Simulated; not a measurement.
# Ca2TlB: from a guess to a relaxed structure

Aim: relax a trial structure of Ca2TlB and see where it ends.

Method: DFT PBE, scalar-relativistic, plane waves, PAW.

## Step 1: The structure to begin with

Symmetry: P3m1, No. 156, trigonal system. Conventional cell: a = 3.486 Å, b = 3.486 Å, c = 11.385 Å, α = 90.00°, β = 90.00°, γ = 120.00°. Ca (site symmetry 3m) is surrounded by 9 Ca at 3.49 Å and 3 B at 3.49 Å. Ca (site symmetry 3m) has 9 Ca at 3.49 Å and 3 Tl at 3.49 Å in its first shell of neighbours. Tl (site symmetry 3m) has 6 Tl at 3.49 Å and 3 Ca at 3.49 Å and 3 B at 3.49 Å in its first shell of neighbours. Around B (site symmetry 3m) lie 6 B at 3.49 Å and 3 Ca at 3.49 Å and 3 Tl at 3.49 Å.

Coordinates:

```cif
data_structure
_symmetry_space_group_name_H-M 'P 1'
_symmetry_Int_Tables_number 1
_cell_length_a 3.4860
_cell_length_b 3.4860
_cell_length_c 11.3853
_cell_angle_alpha 90.000
_cell_angle_beta 90.000
_cell_angle_gamma 120.000
_cell_volume 119.82
loop_
_atom_site_label
_atom_site_type_symbol
_atom_site_fract_x
_atom_site_fract_y
_atom_site_fract_z
_atom_site_occupancy
Ca1 Ca 0.33333 0.66667 0.62500 1
Ca2 Ca 0.66667 0.33333 0.37500 1
Tl1 Tl 0.33333 0.66667 0.12500 1
B1 B 0.66667 0.33333 0.87500 1
```

The cell is invented: ordered superstructure of hcp (P3m1, No. 156). Its size is a rough estimate.

## Step 2: Probe: one point on a coarse mesh

Contents of input.yaml:

```yaml
crystal:
  lattice:
    - [3.48600942, 0.0, 0.0]
    - [-1.74300471, 3.01897271, 0.0]
    - [0.0, 0.0, 11.38530676]
  atoms:
    - { symbol: Ca, position: [0.33333333, 0.66666667, 0.625] }
    - { symbol: Ca, position: [0.66666667, 0.33333333, 0.375] }
    - { symbol: Tl, position: [0.33333333, 0.66666667, 0.125] }
    - { symbol: B, position: [0.66666667, 0.33333333, 0.875] }
basis:
  ecutwfc: 420
kpoints:
  mp_grid: { grid: [6, 6, 2] }
hamiltonian:
  xc: pbe
scf:
  occupations: { method: gaussian, width: 0.1 }
  lower_state_search: "off"
output:
  forces: true
  stress: true
  eigenvalues: true
```

Started as:

```bash
$ dft run input.yaml --threads 1 --pin off --max-ram 2560MiB --backend cpu --events-out ev --progress --plain --runs-dir out
```

The log of the run, cut to the lines that bear on the results:

```text
Warning: RAYON_NUM_THREADS=1 ignored (pool sized by the plan → 1); use --threads N
[...]
Pseudopotentials: kind: paw
Pseudopotential: Ca, paw, valence charge 10, recommended cutoff 420 eV (normal), Ca.paw
Pseudopotential: Tl, paw, valence charge 13, recommended cutoff 420 eV (normal), Tl.paw
Pseudopotential: B, paw, valence charge 3, recommended cutoff 420 eV (normal), B.paw
Functional definition: PBE
[...]
Crystal: 4 atoms, lattice volume = 119.821 Å³
Basis set: ecut = 420 eV, 2325 PW (Γ), exchange–correlation on 48×48×160 points (8 copies of the dense FFT grid, shifted against one another)
Bands: 22, of which v1, the nominal top of the filled ones, is band 18 counted from 1 (17 counted from 0)
Symmetry: 6 space group operations
Space group: P3m1 (ITA 156), of the structure as read, at distance tolerance 4.9e-5 Å
k-points: 14 of 72 (time reversal used)
[...]
SCF iter   1: F=—  HF=-15229.355608 eV  |F-HF|=—  |Δ(HF+E_count)|=         —  Δρ=5.91e-3  dr2=7.50e-1  ethr=1.77e-3  ⟨swp⟩=7.4  Hψ=1554  notcnv=0
[...]
SCF iter   9: F=-15229.324327 eV  HF=-15229.324328 eV  |F-HF|=2.88e-8  |Δ(HF+E_count)|=  3.33e-10  Δρ=3.26e-6  dr2=4.43e-8  ethr=2.78e-10  ⟨swp⟩=5.4  Hψ=1276  notcnv=0
[...]
SCF converged after 9 iterations
Free energy (F): -15229.324327 eV
[...]
E sigma→0 (E₀):  -15229.315141 eV
Entropy (-TS):   -0.018372 eV (-4.593 meV/atom)
Fermi energy:    6.137602 eV
[...]
--- Forces (eV/Å), atoms counted from 1 ---
  atom   1  Ca    -0.00000000     0.00000000     1.73124449
  atom   2  Ca     0.00000000    -0.00000000    -0.84984459
  atom   3  Tl     0.00000000    -0.00000000    -0.81039966
  atom   4  B      0.00000000    -0.00000000    -0.07110662
[...]
--- Stress (GPa, compression-positive) ---
        2.689366      -0.000000       0.000000
       -0.000000       2.689366      -0.000000
        0.000000      -0.000000      -5.531982
  P = ⅓ Tr σ = -0.0511 GPa (-0.511 kbar)
--- Band table (eV; the first three rows and the last of 14) ---
  k-point 0: bands = ["-35.4206", "-35.3250", "-16.5078", "-16.2853", "-16.2853", "-16.2809", "-16.1897", "-16.1897", "-5.3254", "-5.2254", "-5.2254", "-4.9647", "-4.9647", "-2.0389", "0.0978", "2.2626", "4.4885", "5.0209", "7.8721", "8.0427", "8.7569", "8.7569"]
[...]
```

Wall time 7.6 s (1 thread of AMD EPYC (Zen 3), shared host); peak memory 0.35 GiB.

Read-out: pressure -0.1 GPa, largest force 1.73 eV/Å, gap on this mesh none (metal). A guess like this is first relaxed loosely on the coarse mesh.

## Step 3: A loose first relaxation

input.yaml, as its differences from that of step 2:

```diff
@@ -23 +23,6 @@
   eigenvalues: true
+relax:
+  adjacent_minimum: "off"
+  f_tol: 0.04
+  max_steps: 70
+  cell: { stress_tol: 0.4 }
```

Started as:

```bash
$ dft run input.yaml --threads 1 --pin off --max-ram 2560MiB --backend cpu --events-out ev --progress --plain --runs-dir out
```

The log of the run:

```text
Warning: RAYON_NUM_THREADS=1 ignored (pool sized by the plan → 1); use --threads N
Engine: dft, x86_64-unknown-linux-gnu
[... 5 set-up lines as earlier in the session ...]
  parameter kappa = 0.804
  parameter beta = 0.06672455060314922
  exchange = pbe_x(kappa = kappa, mu = beta*pi^2/3)
  correlation = pbe_c(beta = beta)
Crystal: 4 atoms, lattice volume = 119.821 Å³
Basis set: ecut = 420 eV, 2325 PW (Γ), exchange–correlation on 48×48×160 points (8 copies of the dense FFT grid, shifted against one another)
Bands: 22, of which v1, the nominal top of the filled ones, is band 18 counted from 1 (17 counted from 0)
[... 2 set-up lines as earlier in the session ...]
k-points: 14 of 72 (time reversal used)
Non-local potential: Ca, projectors of the file, l = 0: 3, l = 1: 2, l = 2: 2
Non-local potential: Tl, projectors of the file, l = 0: 2, l = 1: 2, l = 2: 2, l = 3: 1
Non-local potential: B, projectors of the file, l = 0: 2, l = 1: 2, l = 2: 1
PAW form: soft (Blöchl's): semilocal exchange-correlation on the pseudo side does not see the compensation charge
PAW one-centre angular grid: Ca, 110 points (default); XC on 64 Gauss nodes
PAW one-centre angular grid: Tl, 590 points (default); XC on 64 Gauss nodes
PAW one-centre angular grid: B, 110 points (default); XC on 64 Gauss nodes
Initial density: superposition of atomic densities (neutral atoms: chi_scale 0, normalization atom), corrected by the library's trained network
Initial wavefunctions: pseudopotential atomic-orbital guess
Functional: x = pbe(κ = 0.804, μ = 0.2195149727645171), c = pbe(β = 0.06672455060314922)
SCF iter   1: F=—  HF=-15229.355608 eV  |F-HF|=—  |Δ(HF+E_count)|=         —  Δρ=5.91e-3  dr2=7.50e-1  ethr=1.77e-3  ⟨swp⟩=7.4  Hψ=1554  notcnv=0
preconditioner: auto → Resta (q_TF=auto, 2.233 Å⁻¹)  ε∞=4.4  [insulator: Δε(μ)=0.128 eV  Ē_g=8.219 eV  σ=0.100 eV  W_gap=0.52  n_scr=26 (ndim 8)  ℏωp=15.2 eV  f_vac=0.000  D(μ)=2.70/eV (n_scr^D=6)  ε∞_Penn≈4.4]
SCF iter   2: F=—  HF=-15229.468339 eV  |F-HF|=—  |Δ(HF+E_count)|=   1.13e-1  Δρ=1.26e-2  dr2=3.17e0  ethr=1.77e-3  ⟨swp⟩=2.4  Hψ=470  notcnv=0  defer=1  recentre
preconditioner: auto → Kerker (q_TF=auto, 2.233 Å⁻¹)  [metal: Δε(μ)=0.094 eV  Ē_g=7.960 eV  σ=0.100 eV  W_gap=0.48  n_scr=26 (ndim 8)  ℏωp=15.2 eV  f_vac=0.000  D(μ)=3.31/eV (n_scr^D=26)]
SCF iter   3: F=—  HF=-15229.324987 eV  |F-HF|=—  |Δ(HF+E_count)|=   1.43e-1  Δρ=1.77e-3  dr2=1.19e-2  ethr=1.77e-3  ⟨swp⟩=2.5  Hψ=484  notcnv=0  defer=1
SCF iter   4: F=—  HF=-15229.324819 eV  |F-HF|=—  |Δ(HF+E_count)|=   1.68e-4  Δρ=9.37e-4  dr2=9.81e-3  ethr=3.30e-5  ⟨swp⟩=1.9  Hψ=420  notcnv=0
SCF iter   5: F=—  HF=-15229.324381 eV  |F-HF|=—  |Δ(HF+E_count)|=   4.38e-4  Δρ=3.89e-4  dr2=4.50e-4  ethr=2.73e-5  ⟨swp⟩=1.1  Hψ=308  notcnv=0
SCF iter   6: F=—  HF=-15229.324325 eV  |F-HF|=—  |Δ(HF+E_count)|=   5.59e-5  Δρ=6.78e-5  dr2=1.12e-5  ethr=1.25e-6  ⟨swp⟩=2.1  Hψ=364  notcnv=0
SCF iter   7: F=—  HF=-15229.324328 eV  |F-HF|=—  |Δ(HF+E_count)|=   2.58e-6  Δρ=2.81e-5  dr2=9.10e-6  ethr=3.11e-8  ⟨swp⟩=2.1  Hψ=372  notcnv=0
SCF iter   8: F=—  HF=-15229.324328 eV  |F-HF|=—  |Δ(HF+E_count)|=   1.89e-7  Δρ=8.74e-6  dr2=5.60e-7  ethr=2.53e-8  ⟨swp⟩=1.1  Hψ=308  notcnv=0
SCF iter   9: F=-15229.324327 eV  HF=-15229.324328 eV  |F-HF|=2.87e-8  |Δ(HF+E_count)|=  3.93e-10  Δρ=3.26e-6  dr2=4.42e-8  ethr=2.78e-10  ⟨swp⟩=5.4  Hψ=1284  notcnv=0
SCF 1 converged in 9 iterations: F = -15229.324327 eV  dr2 = 4.42e-8
relax step   1: F+E_penalty+E_count = -15229.32432748 eV  Δ(F+E_penalty+E_count) = +0.000e0 eV  max|allowed force component| = 1.731e0 eV/Å  Δτ_max = 0.0000 Å  P = -0.051 GPa  Ω = 119.821 Å³  (9 SCF iters, dr2 threshold 1.00e-7 eV, accepted)
Crystal: 4 atoms, lattice volume = 119.069 Å³
Basis set: ecut = 420 eV, 2335 PW (Γ), exchange–correlation on 48×48×160 points (8 copies of the dense FFT grid, shifted against one another)
Initial density: handed on by an earlier stage of this run
Initial wavefunctions: those handed on with the density
SCF iter   1: F=—  HF=-15230.056796 eV  |F-HF|=—  |Δ(HF+E_count)|=         —  Δρ=1.08e-2  dr2=1.46e0  ethr=3.10e-3  ⟨swp⟩=7.9  Hψ=1653  notcnv=0
preconditioner: auto → Kerker (q_TF=auto, 2.235 Å⁻¹)  [metal: Δε(μ)=0.026 eV  Ē_g=8.209 eV  σ=0.100 eV  W_gap=0.14  n_scr=24 (ndim 8)  ℏωp=15.2 eV  f_vac=0.000  D(μ)=3.37/eV (n_scr^D=26)]
SCF iter   2: F=—  HF=-15229.964362 eV  |F-HF|=—  |Δ(HF+E_count)|=   9.24e-2  Δρ=4.69e-3  dr2=2.50e-1  ethr=3.10e-3  ⟨swp⟩=1.1  Hψ=422  notcnv=0
SCF iter   3: F=—  HF=-15229.937300 eV  |F-HF|=—  |Δ(HF+E_count)|=   2.71e-2  Δρ=1.81e-3  dr2=4.15e-2  ethr=6.93e-4  ⟨swp⟩=1.7  Hψ=322  notcnv=0
SCF iter   4: F=—  HF=-15229.931780 eV  |F-HF|=—  |Δ(HF+E_count)|=   5.52e-3  Δρ=4.19e-4  dr2=9.91e-4  ethr=1.15e-4  ⟨swp⟩=1.9  Hψ=332  notcnv=0
SCF iter   5: F=—  HF=-15229.931755 eV  |F-HF|=—  |Δ(HF+E_count)|=   2.50e-5  Δρ=1.48e-4  dr2=1.22e-4  ethr=2.75e-6  ⟨swp⟩=1.6  Hψ=416  notcnv=0
SCF iter   6: F=—  HF=-15229.931752 eV  |F-HF|=—  |Δ(HF+E_count)|=   3.23e-6  Δρ=4.53e-5  dr2=1.36e-5  ethr=3.39e-7  ⟨swp⟩=1.6  Hψ=330  notcnv=0
SCF iter   7: F=—  HF=-15229.931752 eV  |F-HF|=—  |Δ(HF+E_count)|=   1.32e-7  Δρ=1.28e-5  dr2=4.39e-7  ethr=3.77e-8  ⟨swp⟩=2.1  Hψ=447  notcnv=0
SCF iter   8: F=-15229.931752 eV  HF=-15229.931752 eV  |F-HF|=1.72e-8  |Δ(HF+E_count)|=   7.00e-9  Δρ=3.99e-6  dr2=3.65e-8  ethr=1.11e-9  ⟨swp⟩=6.0  Hψ=1292  notcnv=0
SCF 2 converged in 8 iterations: F = -15229.931752 eV  dr2 = 3.65e-8
relax step   2: F+E_penalty+E_count = -15229.93175168 eV  Δ(F+E_penalty+E_count) = -6.074e-1 eV  max|allowed force component| = 1.468e0 eV/Å  Δτ_max = 0.1976 Å  P = -1.181 GPa  Ω = 119.069 Å³  energy of the carried Pulay correction = +1.156e-4 eV  (8 SCF iters, dr2 threshold 4.00e-7 eV, accepted)
Crystal: 4 atoms, lattice volume = 116.214 Å³
Basis set: ecut = 420 eV, 2237 PW (Γ), exchange–correlation on 48×48×160 points (8 copies of the dense FFT grid, shifted against one another)
iter 1 solved again at ethr=1.79e-3 eV; its pass at ethr=3.10e-3 eV (dr2=6.44e-1 eV) is discarded
SCF iter   1: F=—  HF=-15230.622901 eV  |F-HF|=—  |Δ(HF+E_count)|=         —  Δρ=9.58e-3  dr2=6.51e-1  ethr=1.79e-3  ⟨swp⟩=1.0  Hψ=2001  notcnv=0
preconditioner: auto → Kerker (q_TF=auto, 2.244 Å⁻¹)  [metal: Δε(μ)=0.047 eV  Ē_g=8.159 eV  σ=0.100 eV  W_gap=0.26  n_scr=24 (ndim 8)  ℏωp=15.4 eV  f_vac=0.000  D(μ)=3.65/eV (n_scr^D=38)]
SCF iter   2: F=—  HF=-15230.565828 eV  |F-HF|=—  |Δ(HF+E_count)|=   5.71e-2  Δρ=4.33e-3  dr2=9.52e-2  ethr=1.79e-3  ⟨swp⟩=1.8  Hψ=338  notcnv=0
SCF iter   3: F=—  HF=-15230.550184 eV  |F-HF|=—  |Δ(HF+E_count)|=   1.56e-2  Δρ=1.57e-3  dr2=1.39e-2  ethr=2.64e-4  ⟨swp⟩=1.6  Hψ=334  notcnv=0
SCF iter   4: F=—  HF=-15230.547762 eV  |F-HF|=—  |Δ(HF+E_count)|=   2.42e-3  Δρ=3.90e-4  dr2=3.70e-4  ethr=3.85e-5  ⟨swp⟩=2.0  Hψ=401  notcnv=0  defer=1
SCF iter   5: F=—  HF=-15230.547763 eV  |F-HF|=—  |Δ(HF+E_count)|=   3.58e-7  Δρ=1.17e-4  dr2=3.43e-5  ethr=1.03e-6  ⟨swp⟩=2.5  Hψ=499  notcnv=0  defer=1
SCF iter   6: F=—  HF=-15230.547764 eV  |F-HF|=—  |Δ(HF+E_count)|=   1.15e-6  Δρ=3.31e-5  dr2=2.30e-6  ethr=9.52e-8  ⟨swp⟩=2.4  Hψ=487  notcnv=0  defer=1
SCF iter   7: F=-15230.547764 eV  HF=-15230.547764 eV  |F-HF|=2.21e-8  |Δ(HF+E_count)|=   2.02e-7  Δρ=1.01e-5  dr2=2.04e-7  ethr=1.11e-9  ⟨swp⟩=7.1  Hψ=1503  notcnv=0
SCF 3 converged in 7 iterations: F = -15230.547764 eV  dr2 = 2.04e-7
relax step   3: F+E_penalty+E_count = -15230.54776383 eV  Δ(F+E_penalty+E_count) = -6.160e-1 eV  max|allowed force component| = 1.236e0 eV/Å  Δτ_max = 0.1955 Å  P = -1.535 GPa  Ω = 116.214 Å³  energy of the carried Pulay correction = +5.612e-4 eV  (7 SCF iters, dr2 threshold 4.00e-7 eV, accepted)
[... 13 lines left out ...]
relax step   4: F+E_penalty+E_count = -15231.13019057 eV  Δ(F+E_penalty+E_count) = -5.824e-1 eV  max|allowed force component| = 9.924e-1 eV/Å  Δτ_max = 0.1949 Å  P = -1.195 GPa  Ω = 112.161 Å³  energy of the carried Pulay correction = +1.213e-3 eV  (9 SCF iters, dr2 threshold 4.00e-7 eV, accepted)
[... 12 lines left out ...]
relax step   5: F+E_penalty+E_count = -15231.64654228 eV  Δ(F+E_penalty+E_count) = -5.164e-1 eV  max|allowed force component| = 7.923e-1 eV/Å  Δτ_max = 0.1996 Å  P = -0.598 GPa  Ω = 108.256 Å³  energy of the carried Pulay correction = +1.863e-3 eV  (8 SCF iters, dr2 threshold 4.00e-7 eV, accepted)
[... 13 lines left out ...]
relax step   6: F+E_penalty+E_count = -15231.93935926 eV  Δ(F+E_penalty+E_count) = -2.928e-1 eV  max|allowed force component| = 2.865e-1 eV/Å  Δτ_max = 0.1760 Å  P = +1.255 GPa  Ω = 104.823 Å³  energy of the carried Pulay correction = +2.452e-3 eV  (9 SCF iters, dr2 threshold 4.00e-7 eV, accepted)
[... 13 lines left out ...]
relax step   7: F+E_penalty+E_count = -15231.99836340 eV  Δ(F+E_penalty+E_count) = -5.900e-2 eV  max|allowed force component| = 1.789e-1 eV/Å  Δτ_max = 0.1569 Å  P = +2.350 GPa  Ω = 102.707 Å³  energy of the carried Pulay correction = +2.825e-3 eV  (8 SCF iters, dr2 threshold 4.00e-7 eV, accepted)
[... 13 lines left out ...]
relax step   8: F+E_penalty+E_count = -15232.05613758 eV  Δ(F+E_penalty+E_count) = -5.777e-2 eV  max|allowed force component| = 1.468e-1 eV/Å  Δτ_max = 0.0512 Å  P = +0.241 GPa  Ω = 108.926 Å³  energy of the carried Pulay correction = +1.750e-3 eV  (8 SCF iters, dr2 threshold 4.00e-7 eV, accepted)
[... 14 lines left out ...]
relax step   9: F+E_penalty+E_count = -15232.06242660 eV  Δ(F+E_penalty+E_count) = -6.289e-3 eV  max|allowed force component| = 3.310e-2 eV/Å  Δτ_max = 0.0600 Å  P = -0.019 GPa  Ω = 110.806 Å³  energy of the carried Pulay correction = +1.436e-3 eV  (8 SCF iters, dr2 threshold 4.00e-7 eV, accepted)
Basis set: ecut = 420 eV, 2189 PW (Γ), exchange–correlation on 54×54×120 points (8 copies of the dense FFT grid, shifted against one another)
Initial wavefunctions: pseudopotential atomic-orbital guess (no wavefunctions were taken with the density)
iter 1 solved again at ethr=2.00e-6 eV; its pass at ethr=3.10e-3 eV (dr2=7.19e-4 eV) is discarded
SCF iter   1: F=—  HF=-15232.065120 eV  |F-HF|=—  |Δ(HF+E_count)|=         —  Δρ=1.61e-4  dr2=6.35e-6  ethr=2.00e-6  ⟨swp⟩=3.0  Hψ=2449  notcnv=0
preconditioner: auto → Kerker (q_TF=auto, 2.262 Å⁻¹)  [metal: Δε(μ)=0.077 eV  Ē_g=8.294 eV  σ=0.100 eV  W_gap=0.38  n_scr=24 (ndim 8)  ℏωp=15.8 eV  f_vac=0.000  D(μ)=3.71/eV (n_scr^D=36)]
SCF iter   2: F=—  HF=-15232.065172 eV  |F-HF|=—  |Δ(HF+E_count)|=   5.21e-5  Δρ=8.55e-5  dr2=9.15e-7  ethr=1.76e-8  ⟨swp⟩=2.0  Hψ=430  notcnv=0
SCF iter   3: F=—  HF=-15232.065183 eV  |F-HF|=—  |Δ(HF+E_count)|=   1.11e-5  Δρ=1.57e-5  dr2=5.09e-8  ethr=2.54e-9  ⟨swp⟩=2.0  Hψ=449  notcnv=0
SCF iter   4: F=-15232.065184 eV  HF=-15232.065184 eV  |F-HF|=6.00e-11  |Δ(HF+E_count)|=   3.68e-7  Δρ=1.28e-6  dr2=2.22e-9  ethr=7.11e-12  ⟨swp⟩=3.7  Hψ=1446  notcnv=0
SCF 10 converged in 4 iterations: F = -15232.065184 eV  dr2 = 2.22e-9
relax step  10: F+E_penalty+E_count = -15232.06518363 eV  Δ(F+E_penalty+E_count) = -2.757e-3 eV  max|allowed force component| = 3.429e-2 eV/Å  Δτ_max = 0.0000 Å  P = +0.007 GPa  Ω = 110.806 Å³  stress off target by 7.53e-3 GPa  SCF on the basis re-selected at this cell (its energy is not comparable with the rows above)  (4 SCF iters)
basis re-selected at this cell: Δ(F+E_penalty+E_count) = -2.757e-3 eV, ΔP = +0.027 GPa vs the last step (what re-selecting the basis moved, of the pressure what is left beyond the Pulay correction that the steps carried, after the strain that the cell walked since its last selection, with what the two solves' SCF thresholds leave and, on support functions, any second-order correction that the steps lacked; it is no measure of the basis error at this ecutwfc). The dense FFT grid was sized anew with the basis: this SCF ran on 27×27×60 points, the steps before it on 24×24×80, so part of this shift can come from that change (see relax.cell in the input reference). This SCF's stress stands 7.53e-3 GPa from its target on what of the cell is left free (relax.cell.stress_tol is 4.00e-1 GPa) and its largest allowed force component is 3.43e-2 eV/Å (relax.f_tol is 4.00e-2 eV/Å): within both
SCF converged after 4 iterations
Free energy (F): -15232.065184 eV
Harris-Foulkes:  -15232.065184 eV  (|F-HF|=6.00e-11)
Internal energy: -15232.046571 eV  (E = F + TS)
E sigma→0 (E₀):  -15232.055877 eV
Entropy (-TS):   -0.018613 eV (-4.653 meV/atom)
Fermi energy:    6.832002 eV
--- Per-component energies (eV) ---
  E_band       = -327.066079
  E_kinetic    = 929.900322
  E_local      = -2898.512099  (includes V_loc(G=0)·N_el)
  E_nonlocal   = 457.295244
  E_hartree    = 1054.549152
  E_xc         = -533.117072
  E_vxc        = -517.472033  (∫ρ·V_xc dr)
  E_paw        = -11961.112067  (= ΣΔE_a)
  E_vpaw       = -407.375277  (= ΣTr[D̂ρ^β])
  E_aug_tail   = 0.000020  (compensation charges beyond the density's cutoff)
  E_ewald      = -2281.050070
  E_smearing   = -0.018613  (= −TS)
  E_closure    = 0.000000  (closes the sum)
  Σ components = -15232.065184   (vs F -15232.065184, Δ=0.00e0)
--- Forces (eV/Å), atoms counted from 1 ---
  atom   1  Ca    -0.00000000     0.00000000     0.02262574
  atom   2  Ca     0.00000000    -0.00000000     0.00687724
  atom   3  Tl     0.00000000     0.00000000    -0.03428714
  atom   4  B     -0.00000000     0.00000000     0.00478806
  max |Σ_I F_I| component: 3.90e-6 eV/Å
--- Stress (GPa, compression-positive) ---
        0.007012      -0.000000      -0.000000
       -0.000000       0.007012       0.000000
       -0.000000       0.000000       0.007530
  P = ⅓ Tr σ = 0.0072 GPa (0.072 kbar)
--- Band table (eV; the first three rows and the last of 14) ---
  k-point 0: bands = ["-34.8240", "-34.1320", "-15.8354", "-15.7668", "-15.7668", "-15.1835", "-15.0825", "-15.0825", "-4.3409", "-4.2705", "-4.2705", "-4.1642", "-4.1642", "-2.1643", "2.3341", "3.8697", "7.3766", "7.5565", "8.1851", "8.1851", "9.4267", "9.4267"]
  k-point 1: bands = ["-34.8240", "-34.1320", "-15.8350", "-15.7668", "-15.7668", "-15.1840", "-15.0825", "-15.0825", "-4.3405", "-4.2705", "-4.2705", "-4.1642", "-4.1642", "-2.1486", "2.0347", "5.0715", "5.4206", "8.1566", "8.1566", "8.8072", "9.4739", "9.4739"]
  k-point 2: bands = ["-34.8208", "-34.1286", "-15.8298", "-15.8026", "-15.7752", "-15.1777", "-15.1197", "-15.0912", "-4.3472", "-4.2695", "-4.2291", "-4.1990", "-4.1561", "-1.7873", "2.6383", "4.2775", "6.7276", "7.4185", "7.9094", "7.9336", "8.8430", "9.5063"]
  k-point 13: bands = ["-34.8094", "-34.1169", "-15.8670", "-15.8642", "-15.8101", "-15.1883", "-15.1821", "-15.1565", "-4.4149", "-4.3024", "-4.1741", "-4.1646", "-4.1169", "1.3117", "1.8115", "4.7725", "5.9157", "6.0257", "7.2208", "7.9590", "8.0728", "8.2630"]
--- Relaxed structure (9 steps of the walk, 9 accepted, 1 SCFs on fresh bases) ---
  F+E_penalty+E_count = -15232.06518363 eV   max|allowed force component| = 3.429e-2 eV/Å   (the final SCF, on the basis selected at the relaxed cell)
  cell:  # Å, volume = 110.8063 Å³
    - [3.8135688739880016, 2.424427008731966e-17, 3.439594710395939e-17]
    - [-1.9067844369940008, 3.302647523955226, -1.7197973551979706e-17]
    - [1.1233716328838637e-16, -3.795419396396374e-32, 8.797732752183945]
  atoms:
    - { symbol: Ca, position: [0.33333333333333326, 0.6666666666666665, 0.7102416888091277] }
    - { symbol: Ca, position: [0.6666666666666666, 0.33333333333333337, 0.3260367878169245] }
    - { symbol: Tl, position: [0.33333333333333326, 0.6666666666666665, 0.058627763631695105] }
    - { symbol: B, position: [0.6666666666666666, 0.33333333333333337, 0.9050937597422524] }
```

Wall time 76 s (1 thread of AMD EPYC (Zen 3), shared host); peak memory 0.37 GiB.

The steps of the relaxation:

```csv
step,E - E(step 1) (eV/cell),largest force component (eV/Å),pressure (GPa),volume (Å³)
1,0.0000,1.7313,-0.05,119.82
2,-0.6074,1.4680,-1.18,119.07
3,-1.2234,1.2361,-1.54,116.21
4,-1.8059,0.9924,-1.19,112.16
5,-2.3222,0.7923,-0.60,108.26
6,-2.6150,0.2865,1.26,104.82
7,-2.6740,0.1789,2.35,102.71
8,-2.7318,0.1468,0.24,108.93
9,-2.7381,0.0331,-0.02,110.81
10,-2.7409,0.0343,0.01,110.81
```

Step 1 is the start. Step 10 repeats the geometry before it on a plane-wave basis chosen anew for that cell, so its energy need not be comparable with the rows above.

|  | before | after | change |
| --- | --- | --- | --- |
| a (Å) | 3.486 | 3.814 | +9.4 % |
| b (Å) | 3.486 | 3.814 | +9.4 % |
| c (Å) | 11.385 | 8.798 | -22.7 % |
| volume (Å³/atom) | 29.96 | 27.70 | -7.5 % |
| shortest distance (Å) | 3.486 | 2.583 | -25.9 % |
| space group (0.01 Å) | P3m1 | P3m1 | same |

The run keeps the 6 symmetry operations of the start, so it could not have lowered the symmetry.

[end of part 1 of 2]
